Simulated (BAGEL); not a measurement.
# PBE0/cc-pVDZ (density fitting with qzvpp-jkfit) run of [CH3BNO2]− (SMILES N#C[BH-](O)O)

Aim: the energy change on altering one bond length of [CH3BNO2]− at PBE0/cc-pVDZ (density fitting with qzvpp-jkfit), from 2 runs. 

Program for the calculation: BAGEL 1.2.2.

6 further runs of the same task are left out: 6 that didn't finish.

## Step 1: The structure to begin with

[CH3BNO2]−: 8 atoms, total charge -1, spin state singlet. SMILES: `N#C[BH-](O)O`. The coordinates come from a GFN2-xTB relaxation. This is one conformer, not always the lowest.

Bond lengths: N1–C2 1.155 Å, C2–B3 1.586 Å, B3–O4 1.501 Å, B3–O5 1.502 Å, B3–H6 1.224 Å, O4–H7 0.957 Å, O5–H8 0.956 Å. Angles: N1–C2–B3 176.4°, C2–B3–O4 109.6°, C2–B3–O5 107.5°, O4–B3–O5 111.1°, C2–B3–H6 109.4°, O4–B3–H6 107.0°, O5–B3–H6 112.2°, B3–O4–H7 106.8°, B3–O5–H8 106.0°.

## Step 2: The energy at PBE0/cc-pVDZ (density fitting with qzvpp-jkfit)

job.json reads:

```json
{ "bagel" : [

{
  "title" : "molecule",
  "basis" : "cc-pvdz.json",
  "df_basis" : "qzvpp-jkfit",
  "angstrom" : true,
  "geometry" : [
    { "atom" : "N", "xyz" : [       1.573620,      -1.456890,       1.448180 ] },
    { "atom" : "C", "xyz" : [       0.859680,      -0.721240,       0.916230 ] },
    { "atom" : "B", "xyz" : [      -0.040770,       0.331500,       0.143970 ] },
    { "atom" : "O", "xyz" : [       0.506660,       0.546850,      -1.236450 ] },
    { "atom" : "O", "xyz" : [      -1.436340,      -0.221500,       0.091390 ] },
    { "atom" : "H", "xyz" : [       0.008410,       1.410160,       0.720920 ] },
    { "atom" : "H", "xyz" : [       0.481710,      -0.300990,      -1.680230 ] },
    { "atom" : "H", "xyz" : [      -1.952960,       0.412120,      -0.404000 ] }
  ]
},

{ "title" : "ks", "xc_func" : "pbe0", "charge" : -1 },

{ "title" : "print", "file" : "orbitals.molden", "orbitals" : true }

]}
```

The basis set cc-pVDZ is read from a file made from the Basis Set Exchange's data (not shown).

Command:

```
$ BAGEL_NUM_THREADS=1 BAGEL job.json > job.out
```

Output:

```text
* using 1 threads per process

  ===============================================================
  ===============================================================

  *** Geometry ***

  { "atom" : "N", "xyz" : [      2.973711,     -2.753123,      2.736664 ] },
  { "atom" : "C", "xyz" : [      1.624560,     -1.362946,      1.731424 ] },
  { "atom" : "B", "xyz" : [     -0.077044,      0.626444,      0.272064 ] },
  { "atom" : "O", "xyz" : [      0.957449,      1.033397,     -2.336552 ] },
  { "atom" : "O", "xyz" : [     -2.714289,     -0.418574,      0.172702 ] },
  { "atom" : "H", "xyz" : [      0.015893,      2.664816,      1.362341 ] },
  { "atom" : "H", "xyz" : [      0.910300,     -0.568789,     -3.175175 ] },
  { "atom" : "H", "xyz" : [     -3.690560,      0.778794,     -0.763449 ] },

  Number of auxiliary basis functions:      435

  Since a DF basis is specified, we compute 2- and 3-index integrals:
    o Being stored without compression. Storage requirement is 0.025 GB

  Number of basis functions:       85
  Number of electrons      :       37

    * METHOD: MOLECULE                             0.19

  *** Kohn-Sham DFT ***

    * Removing 15228 points whose weight is below 1.00e-10
    * Grid points: 104020

  === Nuclear Repulsion ===
   142.8156377001

       - DIIS with orbital gradients will be used.

  === KS iteration (pbe0 / cc-pvdz.json) ===
      0       -239.09334342          0.10771206           0.30
      1       -191.58064099          0.21917851           0.28
      2       -218.84044548          0.17121609           0.28
      3       -249.78512507          0.17324277           0.29
      4       -268.79620691          0.04280541           0.29
      5       -268.85487202          0.04247730           0.28
      6       -269.69515777          0.01181352           0.28
      7       -269.77346323          0.00477565           0.29
      8       -269.78380332          0.00214224           0.29
      9       -269.78632684          0.00055559           0.29
     10       -269.78648943          0.00024063           0.28
     11       -269.78651569          0.00010169           0.29
     12       -269.78652108          0.00001129           0.29
     13       -269.78652114          0.00000380           0.29
     14       -269.78652115          0.00000098           0.29
     15       -269.78652115          0.00000057           0.29
     16       -269.78652115          0.00000023           0.29
     17       -269.78652115          0.00000008           0.28
     18       -269.78652115          0.00000003           0.29
     19       -269.78652115          0.00000001           0.28
    * SCF iteration converged.

    * Permanent dipole moment:
           (    0.657477,    -0.031538,     0.899392) a.u.

    * METHOD: KS                                   6.31

    * METHOD: PRINT                                0.02

  ===============================================================
```

It took 6.9 s on 1 thread of Arm Neoverse V1, shared host; peak memory 0.41 GiB.

## Step 3: The distorted shape, same level

dft.json reads:

```json
{ "bagel": [

{
  "title": "molecule",
  "basis": "cc-pvdz.json",
  "df_basis": "qzvpp-jkfit",
  "angstrom": true,
  "geometry": [
    { "atom": "N", "xyz": [    1.680730,   -1.567257,    1.527987 ] },
    { "atom": "C", "xyz": [    0.859680,   -0.721240,    0.916230 ] },
    { "atom": "B", "xyz": [   -0.040770,    0.331500,    0.143970 ] },
    { "atom": "O", "xyz": [    0.506660,    0.546850,   -1.236450 ] },
    { "atom": "O", "xyz": [   -1.436340,   -0.221500,    0.091390 ] },
    { "atom": "H", "xyz": [    0.008410,    1.410160,    0.720920 ] },
    { "atom": "H", "xyz": [    0.481710,   -0.300990,   -1.680230 ] },
    { "atom": "H", "xyz": [   -1.952960,    0.412120,   -0.404000 ] }
  ]
},
{ "title": "ks", "xc_func": "pbe0", "charge": -1 },
{ "title": "print", "file": "orbitals.molden", "orbitals": true }

]}
```

The basis set cc-pVDZ is read from a file made from the Basis Set Exchange's data (not shown).

Command:

```
$ BAGEL_NUM_THREADS=1 BAGEL dft.json > dft.out
```

Output:

```text
* using 1 threads per process

  ===============================================================
  ===============================================================

  *** Geometry ***

  { "atom" : "N", "xyz" : [      3.176119,     -2.961686,      2.887477 ] },
  { "atom" : "C", "xyz" : [      1.624560,     -1.362946,      1.731424 ] },
  { "atom" : "B", "xyz" : [     -0.077044,      0.626444,      0.272064 ] },
  { "atom" : "O", "xyz" : [      0.957449,      1.033397,     -2.336552 ] },
  { "atom" : "O", "xyz" : [     -2.714289,     -0.418574,      0.172702 ] },
  { "atom" : "H", "xyz" : [      0.015893,      2.664816,      1.362341 ] },
  { "atom" : "H", "xyz" : [      0.910300,     -0.568789,     -3.175175 ] },
  { "atom" : "H", "xyz" : [     -3.690560,      0.778794,     -0.763449 ] },

  Number of auxiliary basis functions:      435

  Since a DF basis is specified, we compute 2- and 3-index integrals:
    o Being stored without compression. Storage requirement is 0.025 GB

  Number of basis functions:       85
  Number of electrons      :       37

    * METHOD: MOLECULE                             0.19

  *** Kohn-Sham DFT ***

    * Removing 14997 points whose weight is below 1.00e-10
    * Grid points: 104251

  === Nuclear Repulsion ===
   139.0515640040

       - DIIS with orbital gradients will be used.

  === KS iteration (pbe0 / cc-pvdz.json) ===
      0       -238.02609962          0.10335383           0.30
      1       -148.09663438          0.25636511           0.29
      2       -217.31944070          0.16317812           0.29
      3       -222.64806904          0.21652886           0.29
      4       -268.07152733          0.05403661           0.29
      5       -263.98906686          0.06814452           0.29
      6       -269.36845609          0.02429798           0.29
      7       -269.37228854          0.02663906           0.29
      8       -269.72734333          0.00566495           0.30
      9       -269.74144860          0.00252559           0.29
     10       -269.74498798          0.00054512           0.29
     11       -269.74513691          0.00008973           0.30
     12       -269.74513806          0.00007912           0.29
     13       -269.74514183          0.00000583           0.30
     14       -269.74514185          0.00000236           0.30
     15       -269.74514186          0.00000069           0.30
     16       -269.74514186          0.00000020           0.30
     17       -269.74514186          0.00000018           0.30
     18       -269.74514186          0.00000012           0.30
     19       -269.74514186          0.00000002           0.30
     20       -269.74514186          0.00000001           0.30
    * SCF iteration converged.

    * Permanent dipole moment:
           (    0.745964,    -0.136934,     0.981549) a.u.

    * METHOD: KS                                   6.78

    * METHOD: PRINT                                0.02

  ===============================================================
```

It took 7.2 s on 1 thread of Arm Neoverse V1, shared host; peak memory 0.41 GiB.

## Step 4: What came out

At PBE0/cc-pVDZ (density fitting with qzvpp-jkfit):

| quantity | value |
| --- | --- |
| first shape: total energy | -269.78652 Eh |
| first shape: HOMO energy | -1.87 eV |
| first shape: LUMO energy | 6.31 eV |
| first shape: HOMO–LUMO gap (to an unbound level, set by the basis) | 8.18 eV |
| distorted shape: total energy | -269.74514 Eh |
| distorted shape: HOMO energy | -1.98 eV |
| distorted shape: LUMO energy | 5.24 eV |
| distorted shape: HOMO–LUMO gap (to an unbound level, set by the basis) | 7.22 eV |
| energy change with the N1–C2 bond stretched from 1.155 to 1.328 Å | 1.126 eV |

With the N1–C2 bond stretched from 1.155 to 1.328 Å the energy rises by 1.13 eV (26 kcal/mol). The first shape isn't relaxed at this level, so the change isn't measured from a minimum.
